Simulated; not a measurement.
# LiTlS2 (I-III-VI2 ordering on wurtzite lattice): maximally localised Wannier functions

Where do the localised orbitals of LiTlS2 (I-III-VI2 ordering on wurtzite lattice) sit, how far are they spread, and how do the settings change that? The runs, in order: PBE, anion s p, 6×6×4; PBE, anion s p, 6×6×2; PBE, anion p, 6×6×4; PBE, cation s and anion p, disentangled, 6×6×4; r2SCAN, anion s p, 6×6×4; r2SCAN, cation s and anion p, disentangled, 6×6×4; r2SCAN, anion p, 6×6×4; HSE06, anion s p, 6×6×4; HSE06, anion p, 6×6×4 (level, trial orbitals, Wannier mesh).

Computed with an electronic-structure code (plane waves, PAW, unless a step's input says otherwise).

1 further run of the same task is left out (it didn't finish). Runs told in other sessions of the task aren't counted.

### 1 The starting structure

The structure is trigonal, space group P3m1 (No. 156). The conventional cell has a = 4.064 Å, b = 4.064 Å, c = 6.691 Å, α = 90.00°, β = 90.00°, γ = 120.00°. Li (site symmetry 3m) is surrounded by 4 S at 2.40 to 2.57 Å. Tl (site symmetry 3m) is surrounded by 4 S at 2.41 to 2.63 Å. S (site symmetry 3m) has 1 Li at 2.57 Å and 3 Tl at 2.63 Å in its first shell of neighbours. Around S (site symmetry 3m) lie 3 Li at 2.40 Å and 1 Tl at 2.41 Å.

Structure file:

```
CELL_PARAMETERS angstrom
4.06445 0.00000 0.00000
-2.03223 3.51992 0.00000
0.00000 0.00000 6.69116
ATOMIC_POSITIONS crystal
Li 0.33333 0.66667 0.97029
Tl 0.66667 0.33333 0.53234
S 0.33333 0.66667 0.35446
S 0.66667 0.33333 0.89292
```

The cell was relaxed beforehand with r2SCAN; those runs aren't shown. No run includes spin-orbit coupling, which matters for Tl.

### 2 PBE, anion s p, 6×6×4

File input.yaml:

```yaml
crystal:
  lattice:
    - [4.0644549584, 0.0, 0.0]
    - [-2.0322274792, 3.5199212466, 0.0]
    - [0.0, 0.0, 6.6911618595]
  atoms:
    - { symbol: Li, position: [0.3333333333, 0.6666666667, -0.0297066781] }
    - { symbol: Tl, position: [0.6666666667, 0.3333333333, 0.5323353189] }
    - { symbol: S, position: [0.3333333333, 0.6666666667, 0.3544552986] }
    - { symbol: S, position: [0.6666666667, 0.3333333333, 0.8929160607] }
kpoints:
  mp_grid: { grid: [6, 6, 4] }
  band_path:
    path:
      - [[0.0, 0.0, 0.0], [0.5, -2.037601821393e-17, -1.16563532627e-33], [0.3333333333333, 0.3333333333333, -1.345959738803e-33], [0.0, 0.0, 0.0], [-1.895881350989e-50, 1.813868093902e-50, 0.5], [0.5, -2.037601821393e-17, 0.5], [0.3333333333333, 0.3333333333333, 0.5], [-1.895881350989e-50, 1.813868093902e-50, 0.5]]
      - [[0.5, -2.037601821393e-17, 0.5], [0.5, -2.037601821393e-17, -1.16563532627e-33]]
      - [[0.3333333333333, 0.3333333333333, 0.5], [0.3333333333333, 0.3333333333333, -1.345959738803e-33]]
    npoints: 10
hamiltonian:
  xc: pbe
scf:
  occupations: { method: fermi_dirac, width: 0.02 }
  n_extra_bands: 6
output:
  forces: false
  stress: false
  eigenvalues: true
  wannier:
    kmesh: [6, 6, 4]
    projections: [{ species: S, l: s, shell: 3 }, { species: S, l: p, shell: 3 }]
    minimise: true
    write_hr: true
    conv_tol: 1.0e-08
    max_iter: 3000
```

On the command line:

```
$ dft run input.yaml --threads 4 --pin off --max-ram 3686MiB --backend cpu --events-out ev --progress --plain --runs-dir out
```

Further steps of the session: PBE, anion s p, 6×6×2; PBE, anion p, 6×6×4; PBE, cation s and anion p, disentangled, 6×6×4; r2SCAN, anion s p, 6×6×4; r2SCAN, cation s and anion p, disentangled, 6×6×4; r2SCAN, anion p, 6×6×4; HSE06, anion s p, 6×6×4; HSE06, anion p, 6×6×4.

Before running them: what should the planned runs give, taken together? Wanted: total spread, PBE, anion s p, 6×6×4; total spread, PBE, anion s p, 6×6×2; total spread, PBE, anion p, 6×6×4; total spread, PBE, cation s and anion p, disentangled, 6×6×4; total spread, r2SCAN, anion s p, 6×6×4; total spread, r2SCAN, cation s and anion p, disentangled, 6×6×4; total spread, r2SCAN, anion p, 6×6×4; total spread, HSE06, anion s p, 6×6×4; total spread, HSE06, anion p, 6×6×4.

**Answer**, as computed:

```
                                                       quantity                                 value
                            total spread, PBE, anion s p, 6×6×4             17.94 Å² over 8 functions
                            total spread, PBE, anion s p, 6×6×2             17.13 Å² over 8 functions
                              total spread, PBE, anion p, 6×6×4             14.94 Å² over 6 functions
   total spread, PBE, cation s and anion p, disentangled, 6×6×4             17.80 Å² over 8 functions
                         total spread, r2SCAN, anion s p, 6×6×4             17.55 Å² over 8 functions
total spread, r2SCAN, cation s and anion p, disentangled, 6×6×4             17.91 Å² over 8 functions
                           total spread, r2SCAN, anion p, 6×6×4             14.59 Å² over 6 functions
                          total spread, HSE06, anion s p, 6×6×4             17.45 Å² over 8 functions
                            total spread, HSE06, anion p, 6×6×4             14.17 Å² over 6 functions
                                       centres of the first set  0.09 to 1.07 Å from the nearest atom
```

**Reading.** With PBE, anion s p, 6×6×4 the 8 functions move off the atoms, with a mean spread of 2.24 Å²; 94 % of the total is gauge invariant. On one set and mesh the functional gives 17.94 (PBE), 17.55 (r2SCAN), 17.45 (HSE06) Å². The disentangled models miss some band by up to 0.8 eV, which may lie outside their frozen windows.

Cost: 9 timed runs behind this (inputs of 4 atoms) took 3.9 s to 3.8 min of wall time each (median 9.5 s), on 4 threads of Arm Neoverse V1. The hosts were shared, and the program was a development build.
